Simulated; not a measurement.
# CmAs (zincblende): how the settings move a single-point run

Aim: see which settings change the result for CmAs (zincblende), by how much, and at what cost.

Program: an electronic-structure code. Level of theory: reference: DFT PBE+U, scalar-relativistic, plane waves, PAW. These are calculated values, not measurements.

### 1 The system as given

The structure is cubic, space group F-43m (No. 216). Conventional cell: a = 6.623 Å, b = 6.623 Å, c = 6.623 Å, α = 90.00°, β = 90.00°, γ = 90.00°. Cm (site symmetry -43m) has 4 As at 2.87 Å as nearest neighbours. As (site symmetry -43m) has 4 Cm at 2.87 Å as nearest neighbours.

Structure file:

```xyz
4
Lattice="0.0000 3.3117 3.3117 6.6235 3.3117 3.3117 6.6235 6.6235 0.0000" Properties=species:S:1:pos:R:3 pbc="T T T"
Cm    0.0000    0.0000    0.0000
As    1.6559    1.6559    1.6559
Cm    3.3117    3.3117    0.0000
As    4.9676    4.9676    1.6559
```

### 2 The reference run

The input, input.yaml:

```yaml
crystal:
  lattice:
    - [0.0, 3.31174734, 3.31174734]
    - [6.62349468, 3.31174734, 3.31174734]
    - [6.62349468, 6.62349468, 0.0]
  atoms:
    - { symbol: Cm, position: [0.0, 0.0, 0.0], spin: 7.52 }
    - { symbol: As, position: [0.25, 0.25, 0.0] }
    - { symbol: Cm, position: [0.0, 0.0, 0.5], spin: -7.52 }
    - { symbol: As, position: [0.25, 0.25, 0.5] }
basis:
  ecutwfc: 420
  ecutrho_ratio: 4
kpoints:
  mp_grid: { grid: [6, 6, 3] }
  band_path:
    path:
      - [[0.0, 0.0, 0.0], [-0.5, -0.5, -1.0], [-0.375, -0.125, -0.75]]
      - [[0.0, 0.0, -0.75], [0.0, 0.0, 0.0], [0.0, 0.5, 0.0], [-0.25, -0.25, -1.0], [-0.5, -0.5, -1.0]]
    npoints: 14
hamiltonian:
  xc: pbe
  hubbard: { sites: [{ species: Cm, l: f, u_eff: 4.0 }] }
scf:
  occupations: { method: gaussian, width: 0.05 }
  lower_state_search: "off"
  n_extra_bands: 29
output:
  forces: true
  stress: true
  eigenvalues: true
  populations: true
  hubbard: { sites: [{ species: Cm, l: f }] }
  dos: { projected: true, de: 0.02, nscf_kmesh: { grid: [9, 9, 5] } }
  bader: true
  write_density: true
  write_potential: true
  elf: true
  volumetric_format: npy
magnetization:
  spin_polarized: true
checkpoint:
  read: start.run
  write: ck
  compress: false
  write_wavefunctions: false
  write_every: 100000
```

The run is started by

```console
dft run input.yaml --threads 2 --pin off --max-ram 3072MiB --backend cpu --events-out ev --progress --plain --runs-dir out
```

Excerpt of the output:

```text
[...]
Basis set: ecut = 420 eV, 2839 PW (Γ), exchange–correlation on 64×120×128 points (8 copies of the dense FFT grid, shifted against one another)
[...]
Magnetic group: BNS 115.290 (UNI 950), of the structure as read, at distance tolerance 5.3e-5 Å
k-points: 20 of 108 (time reversal used)
[...]
SCF iter   1: F=—  HF=-42103.702173 eV  |F-HF|=—  |Δ(HF+E_count)|=         —  Δρ=1.63e-7 (↑1.63e-7 ↓1.52e-7)  dr2=1.01e-10  dr2_m=1.05e-11  M=0.000 μB ∫|m|=14.571 μB  β_m=0.30  ethr=6.05e-8  ⟨swp⟩=4.5  Hψ=16908  notcnv=0  defer=2
[...]
preconditioner: auto → Resta (q_TF=auto, 2.392 Å⁻¹)  ε∞=3.1  [insulator: Δε(μ)=1.298 eV  Ē_g=12.684 eV  σ=0.050 eV  W_gap=1.00  n_scr=36 (ndim 8)  ℏωp=18.5 eV  f_vac=0.119  D(μ)=0.00/eV (n_scr^D=0)  ε∞_Penn≈3.1]
[...]
SCF iter   2: F=-42103.702174 eV  HF=-42103.702174 eV  |F-HF|=2.91e-11  |Δ(HF+E_count)|=   3.93e-7  Δρ=5.04e-8 (↑5.04e-8 ↓4.74e-8)  dr2=1.87e-11  dr2_m=5.99e-13  M=0.000 μB ∫|m|=14.571 μB  ethr=1.00e-12  ⟨swp⟩=12.1  Hψ=13351  notcnv=0
[...]
SCF converged after 2 iterations
Magnetization: 0.0000 μB (33.0000 up, 33.0000 down)
[...]
Free energy (F): -42103.702174 eV
[...]
E sigma→0 (E₀):  -42103.702174 eV
Fermi energy:    8.442428 eV
[...]
  P = ⅓ Tr σ = 0.0004 GPa (0.004 kbar)
[...]
```

Run time: 4.3 min. Hardware: 2 threads of Arm Neoverse V1, shared host; peak memory 2.1 GiB.

### 3 Changing settings: symmetry.detect false, chi_scale 0.0, lower_state_search left to its default

The input, input.yaml:

```yaml
crystal:
  lattice:
    - [0.0, 3.31174734, 3.31174734]
    - [6.62349468, 3.31174734, 3.31174734]
    - [6.62349468, 6.62349468, 0.0]
  atoms:
    - { symbol: Cm, position: [0.0, 0.0, 0.0], spin: 7.0 }
    - { symbol: As, position: [0.25, 0.25, 0.0] }
    - { symbol: Cm, position: [0.0, 0.0, 0.5], spin: -7.0 }
    - { symbol: As, position: [0.25, 0.25, 0.5] }
  symmetry: { detect: false }
basis:
  ecutwfc: 420
  ecutrho_ratio: 4
kpoints:
  mp_grid: { grid: [6, 6, 3] }
hamiltonian:
  xc: pbe
  hubbard: { sites: [{ species: Cm, l: f, u_eff: 4.0 }] }
scf:
  occupations: { method: gaussian, width: 0.05 }
  initial_density: { chi_scale: 0.0 }
output:
  forces: true
  stress: true
  write_density: true
  write_potential: true
  elf: true
  volumetric_format: npy
magnetization:
  spin_polarized: true
```

The run is started by

```console
dft run input.yaml --threads 2 --pin off --max-ram 3072MiB --backend cpu --events-out ev --progress --plain --runs-dir out
```

Log, shortened:

```text
Warning: RAYON_NUM_THREADS=2 ignored (pool sized by the plan → 2); use --threads N
Cm: projections on atomic orbitals take those of the free atom [Xe 4f14 5d10] 5f7 6s2 6p6 6d1 7s2, of charge +0.00 (hamiltonian.pseudopotentials.projection_atoms); the dataset's partial waves leave at most 1.5e-4 of an orbital's norm unspanned inside its sphere
As: projections on atomic orbitals take those of the free atom [Ar] 3d10 4s2 4p3, of charge +0.00 (hamiltonian.pseudopotentials.projection_atoms); the dataset's partial waves leave at most 1.7e-6 of an orbital's norm unspanned inside its sphere
[...]
Pseudopotentials: kind: paw
Pseudopotential: Cm, paw, valence charge 18, recommended cutoff 420 eV (normal), Cm.paw
Pseudopotential: As, paw, valence charge 15, recommended cutoff 420 eV (normal), As.paw
Functional definition: PBE
[...]
Crystal: 4 atoms, lattice volume = 145.289 Å³
Basis set: ecut = 420 eV, 2839 PW (Γ), exchange–correlation on 64×120×128 points (8 copies of the dense FFT grid, shifted against one another)
Bands: 48, of which v1, the nominal top of the filled ones, is band 33 counted from 1 (32 counted from 0)
Symmetry: 1 space group operations
k-points: 56 of 108 (time reversal used)
[...]
Starting moments: Σ|m| = 14 μB on 2 of 4 sites
[...]
SCF iter   1: F=—  HF=-42105.120769 eV  |F-HF|=—  |Δ(HF+E_count)|=         —  Δρ=2.11e-2 (↑2.11e-2 ↓2.11e-2)  dr2=5.40e0  dr2_m=8.96e-2  M=0.000 μB ∫|m|=14.304 μB  β_m=0.30  ethr=3.10e-3  ⟨swp⟩=5.4  Hψ=18559  notcnv=0  defer=82
[...]
spin=Collinear: Resta preconditioning applied to the charge; magnetization (m = ρ↑ − ρ↓) channel mixes plain (no charge-response kernel on spin).
[...]
SCF iter  10: F=-42103.702174 eV  HF=-42103.702174 eV  |F-HF|=3.19e-9  |Δ(HF+E_count)|=   1.99e-7  Δρ=1.49e-6 (↑1.36e-6 ↓1.49e-6)  dr2=1.72e-8  dr2_m=5.11e-10  M=0.000 μB ∫|m|=14.571 μB  ethr=1.52e-10  ⟨swp⟩=11.7  Hψ=37353  notcnv=0
[...]
SCF converged after 10 iterations
Magnetization: 0.0000 μB (33.0000 up, 33.0000 down)
Absolute magnetization: 14.5719 μB (∫|ρ↑−ρ↓|, with the PAW one-centre terms)
Spin contamination: 7.0703 ħ² per cell (⟨S²⟩ above its minimum at these occupations)
Per-site moments (μB) at R_I (Å): [(6.8400626931506245, 1.1830736475341606), (-1.1910200568958777e-7, 1.1830736475341606), (-6.840062125628756, 1.1830736475341606), (-1.2238693281190253e-7, 1.1830736475341606)]
Free energy (F): -42103.702174 eV
[...]
E sigma→0 (E₀):  -42103.702174 eV
Fermi energy:    8.442459 eV
[...]
--- Forces (eV/Å), atoms counted from 1 ---
  atom   1  Cm     0.00001162    -0.00000022     0.00000021
  atom   2  As    -0.00000742    -0.00000071     0.00000080
  atom   3  Cm    -0.00001163     0.00000029    -0.00000018
  atom   4  As     0.00000758     0.00000039    -0.00000079
[...]
--- Stress (GPa, compression-positive) ---
        0.059174      -0.000000      -0.000000
       -0.000000      -0.029006       0.000000
       -0.000000       0.000000      -0.029006
  P = ⅓ Tr σ = 0.0004 GPa (0.004 kbar)
--- Band table (eV; the first three rows and the last of 112) ---
[...]
Occupation matrices written to <dir>
```

Caution: an open 5f shell can settle in several states, and this one may not be the lowest.

It took 59 s on 2 threads of Arm Neoverse V1, shared host; peak memory 0.99 GiB.

The changed input (use of symmetry, start and search for lower states) leaves the energy the same to the digits printed.

### 4 Again, with symmetry.detect false, pseudopotentials.kind nc, lower_state_search left to its default

The input, input.yaml:

```yaml
crystal:
  lattice:
    - [0.0, 3.31174734, 3.31174734]
    - [6.62349468, 3.31174734, 3.31174734]
    - [6.62349468, 6.62349468, 0.0]
  atoms:
    - { symbol: Cm, position: [0.0, 0.0, 0.0], spin: 7.0 }
    - { symbol: As, position: [0.25, 0.25, 0.0] }
    - { symbol: Cm, position: [0.0, 0.0, 0.5], spin: -7.0 }
    - { symbol: As, position: [0.25, 0.25, 0.5] }
  symmetry: { detect: false }
basis:
  ecutwfc: 420
  ecutrho_ratio: 4
kpoints:
  mp_grid: { grid: [6, 6, 3] }
hamiltonian:
  xc: pbe
  hubbard: { sites: [{ species: Cm, l: f, u_eff: 4.0 }] }
  pseudopotentials: { kind: nc }
scf:
  occupations: { method: gaussian, width: 0.05 }
output:
  forces: true
  stress: true
magnetization:
  spin_polarized: true
```

The run is started by

```console
dft run input.yaml --threads 2 --pin off --max-ram 3072MiB --backend cpu --events-out ev --progress --plain --runs-dir out
```

Log, shortened:

```text
Warning: basis.ecutwfc = 420 eV is below the records' recommended 1610 eV, and the density's cutoff is lower with it unless basis.ecutrho_ratio is high enough to keep the records' density cutoff: compare with a run at a higher cutoff
Warning: basis.ecutrho_ratio = 4 (ecutrho = 1680 eV) is below the records' recommended 6440 eV
Warning: RAYON_NUM_THREADS=2 ignored (pool sized by the plan → 2); use --threads N
[...]
Pseudopotentials: kind: nc
Pseudopotential: Cm, nc, valence charge 28, recommended cutoff 1610 eV (normal), Cm.nc.paw
Pseudopotential: As, nc, valence charge 15, recommended cutoff 1142.878222 eV (normal), As.nc.paw
[... 1 set-up line as earlier in the session ...]
[...]
Crystal: 4 atoms, lattice volume = 145.289 Å³
Basis set: ecut = 420 eV, 2839 PW (Γ), exchange–correlation on 64×120×128 points (8 copies of the dense FFT grid, shifted against one another)
Bands: 60, of which v1, the nominal top of the filled ones, is band 43 counted from 1 (42 counted from 0)
[... 1 set-up line as earlier in the session ...]
k-points: 56 of 108 (time reversal used)
[...]
SCF converged after 13 iterations
Magnetization: 0.0000 μB (43.0000 up, 43.0000 down)
Absolute magnetization: 14.5300 μB (∫|ρ↑−ρ↓|)
Spin contamination: 7.0551 ħ² per cell (⟨S²⟩ above its minimum at these occupations)
Per-site moments (μB) at R_I (Å): [(6.21933006722657, 1.1830736475341606), (-8.332860217610739e-8, 1.1830736475341606), (-6.219329837004673, 1.1830736475341606), (-9.593157252789089e-8, 1.1830736475341606)]
Free energy (F): -22581.006949 eV
[...]
E sigma→0 (E₀):  -22581.006949 eV
Fermi energy:    10.286055 eV
[...]
--- Forces (eV/Å), atoms counted from 1 ---
  atom   1  Cm    -0.00005355     0.00002487     0.00001163
  atom   2  As    -0.00035504     0.00001444    -0.00005177
  atom   3  Cm    -0.00005732     0.00002952    -0.00000486
  atom   4  As    -0.00019854    -0.00002671    -0.00011878
[...]
--- Stress (GPa, compression-positive) ---
      -10.780097       0.000012       0.000008
        0.000012     -12.135005       0.000021
        0.000008       0.000021     -12.135008
  P = ⅓ Tr σ = -11.6834 GPa (-116.834 kbar)
Occupation matrices written to <dir>
```

Caution: an open 5f shell can settle in several states, and this one may not be the lowest.

Wall time 72 s (2 threads of Arm Neoverse V1, shared host); peak memory 0.97 GiB.

Total energies don't compare across a change of potentials; the pressure goes from 0.0 to -11.7 GPa and the gap on the mesh goes from 1.30 to 0.69 eV. The search for lower states changed too. The cutoff is under what these potentials recommend, as the log warns, so basis error is mixed in.

### 5 Variant: occupations.method fermi_dirac, occupations.width 0.15, accuracy medium, lower_state_search left to its default

The input, input.yaml:

```yaml
crystal:
  lattice:
    - [0.0, 3.31174734, 3.31174734]
    - [6.62349468, 3.31174734, 3.31174734]
    - [6.62349468, 6.62349468, 0.0]
  atoms:
    - { symbol: Cm, position: [0.0, 0.0, 0.0], spin: 7.0 }
    - { symbol: As, position: [0.25, 0.25, 0.0] }
    - { symbol: Cm, position: [0.0, 0.0, 0.5], spin: -7.0 }
    - { symbol: As, position: [0.25, 0.25, 0.5] }
basis:
  ecutwfc: 420
  ecutrho_ratio: 4
kpoints:
  mp_grid: { grid: [6, 6, 3] }
hamiltonian:
  xc: pbe
  hubbard: { sites: [{ species: Cm, l: f, u_eff: 4.0 }] }
scf:
  occupations: { method: fermi_dirac, width: 0.15 }
output:
  forces: true
  stress: true
magnetization:
  spin_polarized: true
accuracy: medium
```

The run is started by

```console
dft run input.yaml --threads 2 --pin off --max-ram 3072MiB --backend cpu --events-out ev --progress --plain --runs-dir out
```

Log, shortened:

```text
Warning: RAYON_NUM_THREADS=2 ignored (pool sized by the plan → 2); use --threads N
Cm: projections on atomic orbitals take those of the free atom [Xe 4f14 5d10] 5f7 6s2 6p6 6d1 7s2, of charge +0.00 (hamiltonian.pseudopotentials.projection_atoms); the dataset's partial waves leave at most 1.5e-4 of an orbital's norm unspanned inside its sphere
As: projections on atomic orbitals take those of the free atom [Ar] 3d10 4s2 4p3, of charge +0.00 (hamiltonian.pseudopotentials.projection_atoms); the dataset's partial waves leave at most 1.7e-6 of an orbital's norm unspanned inside its sphere
band count auto-derived: 49 (N_el = 66.0; filled up to band 33; 48 by the electrons, moments and atoms)
[...]
[... 3 set-up lines as earlier in the session ...]
[...]
Magnetization: 0.0000 μB (33.0000 up, 33.0000 down)
Absolute magnetization: 14.5724 μB (∫|ρ↑−ρ↓|, with the PAW one-centre terms)
Spin contamination: 7.0699 ħ² per cell (⟨S²⟩ above its minimum at these occupations)
Per-site moments (μB) at R_I (Å): [(6.84018515563538, 1.1830736475341606), (-8.938885615161057e-16, 1.1830736475341606), (-6.84018515563538, 1.1830736475341606), (8.397082167114266e-16, 1.1830736475341606)]
Free energy (F): -42103.703484 eV
[...]
E sigma→0 (E₀):  -42103.699007 eV
Entropy (-TS):   -0.008954 eV (-2.238 meV/atom)
Fermi energy:    8.384253 eV
[...]
--- Forces (eV/Å), atoms counted from 1 ---
  atom   1  Cm     0.00000000     0.00000000     0.00000000
  atom   2  As    -0.00000000     0.00000000     0.00000000
  atom   3  Cm     0.00000000     0.00000000     0.00000000
  atom   4  As     0.00000000     0.00000000     0.00000000
[...]
--- Stress (GPa, compression-positive) ---
        0.054927      -0.000000       0.000000
       -0.000000      -0.032495       0.000000
        0.000000       0.000000      -0.032495
  P = ⅓ Tr σ = -0.0034 GPa (-0.034 kbar)
Occupation matrices written to <dir>
```

Caution: an open 5f shell can settle in several states, and this one may not be the lowest.

Run time: 14 s. Hardware: 2 threads of Arm Neoverse V1, shared host; peak memory 0.65 GiB.

Changing the smearing, accuracy level and search for lower states moves the energy by +0.8 meV/atom (σ→0 values).

### 6 Again, with xc pbesol, preconditioner local_kerker, scf.algorithm density_mixing, lower_state_search left to its default

The input, input.yaml:

```yaml
crystal:
  lattice:
    - [0.0, 3.31174734, 3.31174734]
    - [6.62349468, 3.31174734, 3.31174734]
    - [6.62349468, 6.62349468, 0.0]
  atoms:
    - { symbol: Cm, position: [0.0, 0.0, 0.0], spin: 7.0 }
    - { symbol: As, position: [0.25, 0.25, 0.0] }
    - { symbol: Cm, position: [0.0, 0.0, 0.5], spin: -7.0 }
    - { symbol: As, position: [0.25, 0.25, 0.5] }
basis:
  ecutwfc: 420
  ecutrho_ratio: 4
kpoints:
  mp_grid: { grid: [6, 6, 3] }
hamiltonian:
  xc: pbesol
  hubbard: { sites: [{ species: Cm, l: f, u_eff: 4.0 }] }
scf:
  occupations: { method: gaussian, width: 0.05 }
  mixing: { preconditioner: local_kerker }
  algorithm: density_mixing
output:
  forces: true
  stress: true
magnetization:
  spin_polarized: true
```

The run is started by

```console
dft run input.yaml --threads 2 --pin off --max-ram 3072MiB --backend cpu --events-out ev --progress --plain --runs-dir out
```

Log, shortened:

```text
Warning: RAYON_NUM_THREADS=2 ignored (pool sized by the plan → 2); use --threads N
Cm: projections on atomic orbitals take those of the free atom [Xe 4f14 5d10] 5f7 6s2 6p6 6d1 7s2, of charge +0.00 (hamiltonian.pseudopotentials.projection_atoms); the dataset's partial waves leave at most 1.5e-4 of an orbital's norm unspanned inside its sphere
As: projections on atomic orbitals take those of the free atom [Ar] 3d10 4s2 4p3, of charge +0.00 (hamiltonian.pseudopotentials.projection_atoms); the dataset's partial waves leave at most 1.7e-6 of an orbital's norm unspanned inside its sphere
[...]
[... 3 set-up lines as earlier in the session ...]
Functional definition: PBEsol
[...]
Crystal: 4 atoms, lattice volume = 145.289 Å³
[...]
SCF converged after 9 iterations
Magnetization: 0.0000 μB (33.0000 up, 33.0000 down)
Absolute magnetization: 14.5655 μB (∫|ρ↑−ρ↓|, with the PAW one-centre terms)
Spin contamination: 7.0693 ħ² per cell (⟨S²⟩ above its minimum at these occupations)
Per-site moments (μB) at R_I (Å): [(6.834491656091914, 1.1830736475341606), (6.834186628492802e-16, 1.1830736475341606), (-6.834491656091914, 1.1830736475341606), (-1.9222970103250811e-16, 1.1830736475341606)]
Free energy (F): -41615.866217 eV
[...]
E sigma→0 (E₀):  -41615.866217 eV
Fermi energy:    8.269864 eV
[...]
--- Forces (eV/Å), atoms counted from 1 ---
  atom   1  Cm     0.00000000     0.00000000     0.00000000
  atom   2  As    -0.00000000     0.00000000     0.00000000
  atom   3  Cm     0.00000000     0.00000000     0.00000000
  atom   4  As     0.00000000     0.00000000     0.00000000
[...]
--- Stress (GPa, compression-positive) ---
       -2.003363      -0.000000       0.000000
       -0.000000      -2.098385       0.000000
        0.000000       0.000000      -2.098385
  P = ⅓ Tr σ = -2.0667 GPa (-20.667 kbar)
Occupation matrices written to <dir>
```

Caution: an open 5f shell can settle in several states, and this one may not be the lowest.

Wall time 11 s (2 threads of Arm Neoverse V1, shared host); peak memory 0.64 GiB.

After a change of functional the difference of the totals has no physical meaning; the pressure goes from 0.0 to -2.1 GPa and the gap on the mesh goes from 1.30 to 1.22 eV. The search for lower states changed too.

### 7 Comparison

| run | ending | energy change | pressure (GPa) | gap (eV) | abs. moment (μB) | force (eV/Å) | cycles | time |
| --- | --- | --- | --- | --- | --- | --- | --- | --- |
| reference | converged | 0 | 0.0 | 1.30 | 14.57 | 0.00 | - | 4.3 min (other work) |
| 1: symmetry.detect false, chi_scale 0.0, lower_state_search left to its default | converged | 0.0 meV/atom | 0.0 | 1.30 | 14.57 | 0.00 | 10 | 59 s |
| 2: symmetry.detect false, pseudopotentials.kind nc, lower_state_search left to its default | converged | not comparable | -11.7 | 0.69 | 14.53 | 0.00 | 13 | 72 s |
| 3: occupations.method fermi_dirac, occupations.width 0.15, accuracy medium, lower_state_search left to its default | converged | +0.8 meV/atom (σ→0) | 0.0 | 1.30 | 14.57 | 0.00 | 10 | 14 s |
| 4: xc pbesol, preconditioner local_kerker, scf.algorithm density_mixing, lower_state_search left to its default | converged | not comparable | -2.1 | 1.22 | 14.57 | 0.00 | 9 | 11 s |

Times don't compare one to one where runs were asked for different outputs or read a saved state (see the inputs); cycles count all SCF loops of a run, searches for a lower state included, where those made up much of it.

Residual by cycle in the longest SCF loop of each run; runs are numbered as in the table. The quantity is the density residual dr2, in eV.

| cycle | reference | run 1 | run 2 | run 3 | run 4 |
| --- | --- | --- | --- | --- | --- |
| 1 | 1.0e-10 | 5.4 | 745 | 2.54 | 2.53 |
| 2 | 1.9e-11 | 2.39 | 233 | 1.22 | 1.25 |
| 3 | - | 0.0788 | 34 | 0.144 | 0.0659 |
| 4 | - | 0.0189 | 2.67 | 0.0121 | 0.00221 |
| 5 | - | 0.00168 | 0.357 | 0.00106 | 2.7e-4 |
| 6 | - | 2.3e-4 | 0.254 | 3.3e-4 | 1.0e-5 |
| 8 | - | 1.2e-6 | 0.00627 | 1.8e-6 | 2.8e-8 |
| 9 | - | 1.6e-7 | 3.8e-4 | 1.6e-7 | 9.2e-10 |
| 10 | - | 1.7e-8 | 3.7e-5 | 1.7e-8 | - |
| 11 | - | - | 2.4e-6 | - | - |
| 12 | - | - | 4.4e-7 | - | - |
| 13 | - | - | 6.7e-8 | - | - |

Among the runs that keep the physical model, «occupations.method fermi_dirac, occupations.width 0.15, accuracy medium, lower_state_search left to its default» moves the energy most (+0.8 meV/atom) and «symmetry.detect false, chi_scale 0.0, lower_state_search left to its default» least (0.0 meV/atom). The pressure spans -2.1 to 0.0 GPa over the reference and the variants of the same charge on sound settings (3 of 4 variants). The gap spans 1.22 to 1.30 eV over the reference and the variants of the same charge on sound settings (gaps read on unlike meshes, which can miss the band edges) (3 of 4 variants). The sound run leaves out spin-orbit coupling, which matters for gaps with elements this heavy.
